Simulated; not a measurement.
# AuI3 (ReO3 type): one cell, many starting occupations (series 2)

Aim: start the open shells of AuI3 (ReO3 type) from different occupation matrices at one fixed cell, and see in which states the SCF ends. Cell and atoms stay fixed. The cell was built by placing the elements on the sites of a structure type; the runs don't test whether it is the stable form.

Method: DFT r²SCAN+U (U_eff = 4 eV on Au d), plane waves, PAW, no spin–orbit coupling unless a run says so.

### 1 The system as given

The structure is cubic, space group Pm-3m (No. 221). Conventional cell: a = 6.140 Å, b = 6.140 Å, c = 6.140 Å, α = 90.00°, β = 90.00°, γ = 90.00°. Au (site symmetry m-3m) has 6 I at 3.07 Å as nearest neighbours. I (site symmetry 4/mmm) is surrounded by 2 Au at 3.07 Å.

As a file:

```xyz
4
Lattice="6.1404 0.0000 0.0000 0.0000 6.1404 0.0000 0.0000 0.0000 6.1404" Properties=species:S:1:pos:R:3 pbc="T T T"
Au    0.0000    0.0000    0.0000
I     3.0702    0.0000    0.0000
I     0.0000    0.0000    3.0702
I     0.0000    3.0702    0.0000
```

Magnetic order typed: ferromagnetic.

The runs: random orbitals: single harmonics, second filling; random orbitals: fully mixed, first filling; random orbitals: single harmonics, first filling; random orbitals: fully mixed, one electron fewer; random orbitals: drawn by pairs, second filling.

An earlier series on this cell reached its lowest free state from «random orbitals: single harmonics, first filling», perhaps among other starts (it ended without moments).

### 2 Random orbitals: single harmonics, second filling

File input.yaml:

```yaml
crystal:
  lattice:
    - [6.14039853, 0.0, 0.0]
    - [0.0, 6.14039853, 0.0]
    - [0.0, 0.0, 6.14039853]
  atoms:
    - { symbol: Au, position: [0.0, 0.0, 0.0], spin: 0.3 }
    - { symbol: I, position: [0.5, 0.0, 0.0] }
    - { symbol: I, position: [0.0, 0.0, 0.5] }
    - { symbol: I, position: [0.0, 0.5, 0.0] }
basis:
  ecutwfc: 500
  ecutrho_ratio: 4
kpoints:
  mp_grid: { grid: [3, 3, 3] }
hamiltonian:
  xc: r2scan
  hubbard:
    sites:
      - { site: 0, l: d, u_eff: 4.0, starting_ns: [{ spin: up, occupation_matrix: s0up }, { spin: down, occupation_matrix: s0down }] }
    occupation_matrices:
      s0up:
        matrix:
          - [0.02, 0.0, 0.0, 0.0, 0.0]
          - [0.0, 0.97, 0.0, 0.0, 0.0]
          - [0.0, 0.0, 0.97, 0.0, 0.0]
          - [0.0, 0.0, 0.0, 0.97, 0.0]
          - [0.0, 0.0, 0.0, 0.0, 0.97]
      s0down:
        matrix:
          - [0.02, 0.0, 0.0, 0.0, 0.0]
          - [0.0, 0.97, 0.0, 0.0, 0.0]
          - [0.0, 0.0, 0.97, 0.0, 0.0]
          - [0.0, 0.0, 0.0, 0.97, 0.0]
          - [0.0, 0.0, 0.0, 0.0, 0.97]
    ns_hold: { iters: 12 }
scf:
  occupations: { method: gaussian, width: 0.05 }
  lower_state_search: "off"
  max_iter: 150
output:
  forces: true
  stress: true
  eigenvalues: true
  populations: true
  hubbard: { sites: [{ site: 0, l: d }] }
magnetization:
  spin_polarized: true
```

The typed matrices put 0.97 on the chosen orbitals and 0.02 on the others, and are held for 12 cycles.

Launch:

```
$ dft run input.yaml --threads 4 --pin off --max-ram 6144MiB --backend cpu --events-out ev --progress --plain --runs-dir out
```

The log of the run, cut to the lines that bear on the results:

```text
Warning: crystal.symmetry: narrowed to the stabiliser of the occupation matrices — unitary ops 48 → 16; lowered by the specified shell (site 0, l: d); largest admitted image defect 8.9e-16, smallest excluded 7.1e-1 — at a splitting's scale: the group the occupation matrices' own texture admits
Warning: RAYON_NUM_THREADS=4 ignored (pool sized by the plan → 4); use --threads N
Au: projections on atomic orbitals take those of the free atom [Kr 4d10 4f14] 5s2 5p6 5d10 6s1, of charge +0.00 (hamiltonian.pseudopotentials.projection_atoms); the dataset's partial waves leave at most 9.9e-5 of an orbital's norm unspanned inside its sphere
I: projections on atomic orbitals take those of the free atom [Kr] 4d10 5s2 5p5, of charge +0.00 (hamiltonian.pseudopotentials.projection_atoms); the dataset's partial waves leave at most 9.4e-6 of an orbital's norm unspanned inside its sphere
[...]
Pseudopotentials: kind: paw
Pseudopotential: Au, paw, valence charge 19, recommended cutoff 500 eV (meta_gga), Au.paw
Pseudopotential: I, paw, valence charge 17, recommended cutoff 500 eV (meta_gga), I.paw
Functional definition: r2SCAN
[...]
Crystal: 4 atoms, lattice volume = 231.521 Å³
Basis set: ecut = 500 eV, 5887 PW (Γ), exchange–correlation on 180×180×180 points (64 copies of the dense FFT grid, shifted against one another)
Bands: 43, of which v1, the nominal top of the filled ones, is band 35 counted from 1 (34 counted from 0)
Symmetry: 16 space group operations
k-points: 6 of 27
[...]
Starting moments: Σ|m| = 0.3 μB on 1 of 4 sites
[...]
SCF iter   1: F=—  HF=-35744.508836 eV  |F-HF|=—  |Δ(HF+E_count)|=         —  Δρ=3.40e-2 (↑3.40e-2 ↓2.96e-2)  dr2=1.57e1  dr2_τ=1.63e-1  dr2_m=3.37e-2  M=0.081 μB ∫|m|=0.098 μB  β_m=0.30  ethr=3.10e-3  ⟨swp⟩=8.2  Hψ=2264  notcnv=0  defer=5
[...]
WARN: the starting moments were not kept: the SCF closed with an absolute magnetisation of 4.3e-6 μB, where they sum to 0.3 μB in size (1 site). That is at most 0.1 of that sum. Measured as dr2_m measures the in/out step, that magnetisation stands 1.0e-12 eV from none, at or under the [...]
WARN: hamiltonian.hubbard: on 2 of 2 specified blocks the occupation matrix of this SCF's result fails the test of the specified filling. At site 0 ↑ (sites count from 0 in the list of atoms of the cell that this SCF solves) the least filled combination of the orbitals specified full has [...]
E sigma→0 (E₀):  -35745.659142 eV
Entropy (-TS):   -0.001495 eV (-0.374 meV/atom)
Fermi energy:    1.041952 eV
[...]
--- Specified on-site occupations, and those of the state reported ---
  electrons in the specified blocks: 7.8000 specified, 9.7366 found
  site 0 (l=d) ↑: largest change of an orbital's occupation 0.9157; electrons 3.9000 specified, 4.8683 found; spectral distance 0.9177
  site 0 (l=d) ↓: largest change of an orbital's occupation 0.9157; electrons 3.9000 specified, 4.8683 found; spectral distance 0.9177
--- Forces (eV/Å), atoms counted from 1 ---
  atom   1  Au     0.00000000     0.00000000     0.00000000
  atom   2  I     -0.00000000    -0.00000000     0.00000000
  atom   3  I     -0.00000000     0.00000000     0.00000000
  atom   4  I      0.00000000     0.00000000     0.00000000
[...]
--- Stress (GPa, compression-positive) ---
       -3.672870       0.000000       0.000000
        0.000000      -3.672870       0.000000
        0.000000       0.000000      -3.672800
  P = ⅓ Tr σ = -3.6728 GPa (-36.728 kbar)
--- Band table (eV; the first three rows and the last of 12) ---
[...]
Occupation matrices written to <dir>
--- Löwdin populations: 4 sites ---
  site symbol       q [e]    m [muB]
     0     Au     18.5791     0.0000
     1      I     17.0962     0.0000
     2      I     17.0962    -0.0000
     3      I     17.0962     0.0000
  spilling = 0.001890 (of n_electrons = 70.000000)
--- Occupation matrices: 1 shell (run DFT+U table (all-electron-ortho-atomic); ε = 1.16e-3) ---
  Au0 d_5D: site group Oh (m-3m)
  Au0 d_5D up     Tr n = 4.8683  λ = 0.936 0.936 0.999 0.999 0.999  [2× z2 0.50 (Eg 1.00) Eg(1.00) | 3× xz 0.33 (T2g 1.00) T2g(1.00)]
  Au0 d_5D dn     Tr n = 4.8683  λ = 0.936 0.936 0.999 0.999 0.999  [2× z2 0.50 (Eg 1.00) Eg(1.00) | 3× xz 0.33 (T2g 1.00) T2g(1.00)]
  specified occupation → Au0 d_5D up: matrix, ‖Δ‖_F = 0.9177, Tr Δ = -0.9683, displaced = 0.5185, d_λ = 0.9177; orbital distance = 0.7071
  specified occupation → Au0 d_5D dn: matrix, ‖Δ‖_F = 0.9177, Tr Δ = -0.9683, displaced = 0.5185, d_λ = 0.9177; orbital distance = 0.7071
  Tr n, λ and their labels are of the run-group-symmetrised matrices; stabiliser: 96 of 96 elements of G0×{1,Θ} (closed), max defect 6.1e-6 at τ = 2.5e-4
```

Run time: 30 s. Hardware: 4 threads of Arm Neoverse N1, shared host; peak memory 1 GiB.

It ends with no gap, pressure -3.7 GPa, no moment over 0.05 μB in any sphere, largest force component 0.00 eV/Å, 16 symmetry operations imposed. The program reports that the typed filling wasn't kept.

The shells' filling, with natural orbitals sorted by occupation:

| shell | channel | electrons | over 0.8 | 0.2 to 0.8 | under 0.2 |
| --- | --- | --- | --- | --- | --- |
| Au 5d (atom 1) | up | 4.87 | 5 | 0 | 0 |
| Au 5d (atom 1) | down | 4.87 | 5 | 0 | 0 |

### 3 Random orbitals: fully mixed, first filling

Edit input.yaml of step 2 so:

```diff
@@ -6,3 +6,3 @@
   atoms:
-    - { symbol: Au, position: [0.0, 0.0, 0.0], spin: 0.3 }
+    - { symbol: Au, position: [0.0, 0.0, 0.0], spin: 2.0 }
     - { symbol: I, position: [0.5, 0.0, 0.0] }
@@ -23,3 +23,3 @@
         matrix:
-          - [0.02, 0.0, 0.0, 0.0, 0.0]
+          - [0.97, 0.0, 0.0, 0.0, 0.0]
           - [0.0, 0.97, 0.0, 0.0, 0.0]
@@ -30,7 +30,7 @@
         matrix:
-          - [0.02, 0.0, 0.0, 0.0, 0.0]
-          - [0.0, 0.97, 0.0, 0.0, 0.0]
-          - [0.0, 0.0, 0.97, 0.0, 0.0]
-          - [0.0, 0.0, 0.0, 0.97, 0.0]
-          - [0.0, 0.0, 0.0, 0.0, 0.97]
+          - [0.30029, 0.33686, 0.22899, -0.07949, 0.12443]
+          - [0.33686, 0.77498, -0.11222, -0.11035, -0.09483]
+          - [0.22899, -0.11222, 0.89136, 0.04462, -0.03881]
+          - [-0.07949, -0.11035, 0.04462, 0.07712, -0.1747]
+          - [0.12443, -0.09483, -0.03881, -0.1747, 0.90625]
     ns_hold: { iters: 12 }
```

The typed matrices put 0.97 on the chosen orbitals and 0.02 on the others, and are held for 12 cycles.

Launch:

```
$ dft run input.yaml --threads 4 --pin off --max-ram 6144MiB --backend cpu --events-out ev --progress --plain --runs-dir out
```

The log of the run, cut to the lines that bear on the results:

```text
Warning: crystal.symmetry: narrowed to the stabiliser of the occupation matrices — unitary ops 48 → 2; lowered by the specified shell (site 0, l: d); largest admitted image defect 4.4e-16, smallest excluded 2.2e-1 — at a splitting's scale: the group the occupation matrices' own texture admits
Warning: RAYON_NUM_THREADS=4 ignored (pool sized by the plan → 4); use --threads N
Au: projections on atomic orbitals take those of the free atom [Kr 4d10 4f14] 5s2 5p6 5d10 6s1, of charge +0.00 (hamiltonian.pseudopotentials.projection_atoms); the dataset's partial waves leave at most 9.9e-5 of an orbital's norm unspanned inside its sphere
I: projections on atomic orbitals take those of the free atom [Kr] 4d10 5s2 5p5, of charge +0.00 (hamiltonian.pseudopotentials.projection_atoms); the dataset's partial waves leave at most 9.4e-6 of an orbital's norm unspanned inside its sphere
[...]
[... 4 set-up lines as earlier in the session ...]
[...]
Crystal: 4 atoms, lattice volume = 231.521 Å³
Basis set: ecut = 500 eV, 5887 PW (Γ), exchange–correlation on 180×180×180 points (64 copies of the dense FFT grid, shifted against one another)
[...]
WARN: the starting moments were not kept: the SCF closed with an absolute magnetisation of 4.6e-5 μB, where they sum to 2 μB in size (1 site). That is at most 0.1 of that sum. Measured as dr2_m measures the in/out step, that magnetisation stands 1.2e-10 eV from none, at or under the [...]
WARN: hamiltonian.hubbard: on 1 of 2 specified blocks the occupation matrix of this SCF's result fails the test of the specified filling. At site 0 ↓ (sites count from 0 in the list of atoms of the cell that this SCF solves) the least filled combination of the orbitals specified full has [...]
  atom   2  I      0.00000000     0.00000000     0.00000000
  atom   3  I      0.00000000     0.00000000     0.00000000
  atom   4  I      0.00000000     0.00000000     0.00000000
[...]
--- Stress (GPa, compression-positive) ---
       -3.672850      -0.000000      -0.000000
       -0.000000      -3.672850      -0.000000
       -0.000000      -0.000000      -3.672849
  P = ⅓ Tr σ = -3.6728 GPa (-36.728 kbar)
--- Band table (eV; the first three rows and the last of 28) ---
[...]
Occupation matrices written to <dir>
--- Löwdin populations: 4 sites ---
  site symbol       q [e]    m [muB]
     0     Au     18.5791     0.0000
     1      I     17.0962    -0.0000
     2      I     17.0962    -0.0000
     3      I     17.0962    -0.0000
  spilling = 0.001890 (of n_electrons = 70.000000)
--- Occupation matrices: 1 shell (run DFT+U table (all-electron-ortho-atomic); ε = 2.58e-4) ---
  Au0 d_5D: site group Oh (m-3m)
  Au0 d_5D up     Tr n = 4.8683  λ = 0.936 0.936 0.999 0.999 0.999  [2× z2 0.50 (Eg 1.00) Eg(1.00) | 3× xz 0.33 (T2g 1.00) T2g(1.00)]
  Au0 d_5D dn     Tr n = 4.8683  λ = 0.936 0.936 0.999 0.999 0.999  [2× z2 0.50 (Eg 1.00) Eg(1.00) | 3× xz 0.33 (T2g 1.00) T2g(1.00)]
  specified occupation → Au0 d_5D up: matrix, ‖Δ‖_F = 0.0699, Tr Δ = -0.0183, displaced = 0.0778, d_λ = 0.0699; orbital distance = 0.0000
  specified occupation → Au0 d_5D dn: matrix, ‖Δ‖_F = 1.3123, Tr Δ = -1.9183, displaced = 0.9591, d_λ = 1.2959; orbital distance = 0.8428
  Tr n, λ and their labels are of the run-group-symmetrised matrices; stabiliser: 96 of 96 elements of G0×{1,Θ} (closed), max defect 1.3e-6 at τ = 5.5e-5
```

Run time: 87 s. Hardware: 4 threads of Arm Neoverse N1, shared host; peak memory 1.2 GiB.

It ends with no gap, pressure -3.7 GPa, no moment over 0.05 μB in any sphere, largest force component 0.00 eV/Å, 2 symmetry operations imposed. The program reports that the typed filling wasn't kept.

How the shells are filled (orbitals counted by the eigenvalues of the occupation matrices):

| shell | channel | electrons | over 0.8 | 0.2 to 0.8 | under 0.2 |
| --- | --- | --- | --- | --- | --- |
| Au 5d (atom 1) | up | 4.87 | 5 | 0 | 0 |
| Au 5d (atom 1) | down | 4.87 | 5 | 0 | 0 |

### 4 Random orbitals: single harmonics, first filling

Edit input.yaml of step 3 so:

```diff
@@ -30,7 +30,7 @@
         matrix:
-          - [0.30029, 0.33686, 0.22899, -0.07949, 0.12443]
-          - [0.33686, 0.77498, -0.11222, -0.11035, -0.09483]
-          - [0.22899, -0.11222, 0.89136, 0.04462, -0.03881]
-          - [-0.07949, -0.11035, 0.04462, 0.07712, -0.1747]
-          - [0.12443, -0.09483, -0.03881, -0.1747, 0.90625]
+          - [0.97, 0.0, 0.0, 0.0, 0.0]
+          - [0.0, 0.97, 0.0, 0.0, 0.0]
+          - [0.0, 0.0, 0.02, 0.0, 0.0]
+          - [0.0, 0.0, 0.0, 0.97, 0.0]
+          - [0.0, 0.0, 0.0, 0.0, 0.02]
     ns_hold: { iters: 12 }
```

The typed matrices put 0.97 on the chosen orbitals and 0.02 on the others, and are held for 12 cycles.

Launch:

```
$ dft run input.yaml --threads 4 --pin off --max-ram 6144MiB --backend cpu --events-out ev --progress --plain --runs-dir out
```

The log of the run, cut to the lines that bear on the results:

```text
Warning: crystal.symmetry: narrowed to the stabiliser of the occupation matrices — unitary ops 48 → 16; lowered by the specified shell (site 0, l: d); largest admitted image defect 8.9e-16, smallest excluded 9.5e-1 — at a splitting's scale: the group the occupation matrices' own texture admits
Warning: RAYON_NUM_THREADS=4 ignored (pool sized by the plan → 4); use --threads N
Au: projections on atomic orbitals take those of the free atom [Kr 4d10 4f14] 5s2 5p6 5d10 6s1, of charge +0.00 (hamiltonian.pseudopotentials.projection_atoms); the dataset's partial waves leave at most 9.9e-5 of an orbital's norm unspanned inside its sphere
I: projections on atomic orbitals take those of the free atom [Kr] 4d10 5s2 5p5, of charge +0.00 (hamiltonian.pseudopotentials.projection_atoms); the dataset's partial waves leave at most 9.4e-6 of an orbital's norm unspanned inside its sphere
[...]
[... 4 set-up lines as earlier in the session ...]
[...]
Crystal: 4 atoms, lattice volume = 231.521 Å³
Basis set: ecut = 500 eV, 5887 PW (Γ), exchange–correlation on 180×180×180 points (64 copies of the dense FFT grid, shifted against one another)
[...]
WARN: the starting moments were not kept: the SCF closed with an absolute magnetisation of 2.0e-5 μB, where they sum to 2 μB in size (1 site). That is at most 0.1 of that sum. Measured as dr2_m measures the in/out step, that magnetisation stands 2.1e-11 eV from none, at or under the [...]
WARN: hamiltonian.hubbard: on 1 of 2 specified blocks the occupation matrix of this SCF's result fails the test of the specified filling. At site 0 ↓ (sites count from 0 in the list of atoms of the cell that this SCF solves) the least filled combination of the orbitals specified full has [...]
  atom   2  I     -0.00000000     0.00000000    -0.00000000
  atom   3  I      0.00000000     0.00000000    -0.00000000
  atom   4  I     -0.00000000     0.00000000     0.00000000
[...]
--- Stress (GPa, compression-positive) ---
       -3.672853       0.000000       0.000000
        0.000000      -3.672854       0.000000
        0.000000       0.000000      -3.672853
  P = ⅓ Tr σ = -3.6729 GPa (-36.729 kbar)
--- Band table (eV; the first three rows and the last of 12) ---
[...]
Occupation matrices written to <dir>
--- Löwdin populations: 4 sites ---
  site symbol       q [e]    m [muB]
     0     Au     18.5791     0.0000
     1      I     17.0962    -0.0000
     2      I     17.0962    -0.0000
     3      I     17.0962     0.0000
  spilling = 0.001890 (of n_electrons = 70.000000)
--- Occupation matrices: 1 shell (run DFT+U table (all-electron-ortho-atomic); ε = 6.44e-4) ---
  Au0 d_5D: site group Oh (m-3m)
  Au0 d_5D up     Tr n = 4.8683  λ = 0.936 0.936 0.999 0.999 0.999  [2× z2 0.50 (Eg 1.00) Eg(1.00) | 3× xz 0.33 (T2g 1.00) T2g(1.00)]
  Au0 d_5D dn     Tr n = 4.8683  λ = 0.936 0.936 0.999 0.999 0.999  [2× z2 0.50 (Eg 1.00) Eg(1.00) | 3× xz 0.33 (T2g 1.00) T2g(1.00)]
  specified occupation → Au0 d_5D up: matrix, ‖Δ‖_F = 0.0699, Tr Δ = -0.0183, displaced = 0.0778, d_λ = 0.0699; orbital distance = 0.0000
  specified occupation → Au0 d_5D dn: matrix, ‖Δ‖_F = 1.3857, Tr Δ = -1.9183, displaced = 1.0278, d_λ = 1.2959; orbital distance = 2.0000
  Tr n, λ and their labels are of the run-group-symmetrised matrices; stabiliser: 96 of 96 elements of G0×{1,Θ} (closed), max defect 1.9e-6 at τ = 1.4e-4
```

Run time: 34 s. Hardware: 4 threads of Arm Neoverse N1, shared host; peak memory 1 GiB.

End state: no gap, pressure -3.7 GPa, no moment over 0.05 μB in any sphere, largest force component 0.00 eV/Å, 16 symmetry operations imposed. The program reports that the typed filling wasn't kept.

How the shells are filled (orbitals counted by the eigenvalues of the occupation matrices):

| shell | channel | electrons | over 0.8 | 0.2 to 0.8 | under 0.2 |
| --- | --- | --- | --- | --- | --- |
| Au 5d (atom 1) | up | 4.87 | 5 | 0 | 0 |
| Au 5d (atom 1) | down | 4.87 | 5 | 0 | 0 |

(Part 1 of 2 ends here.)
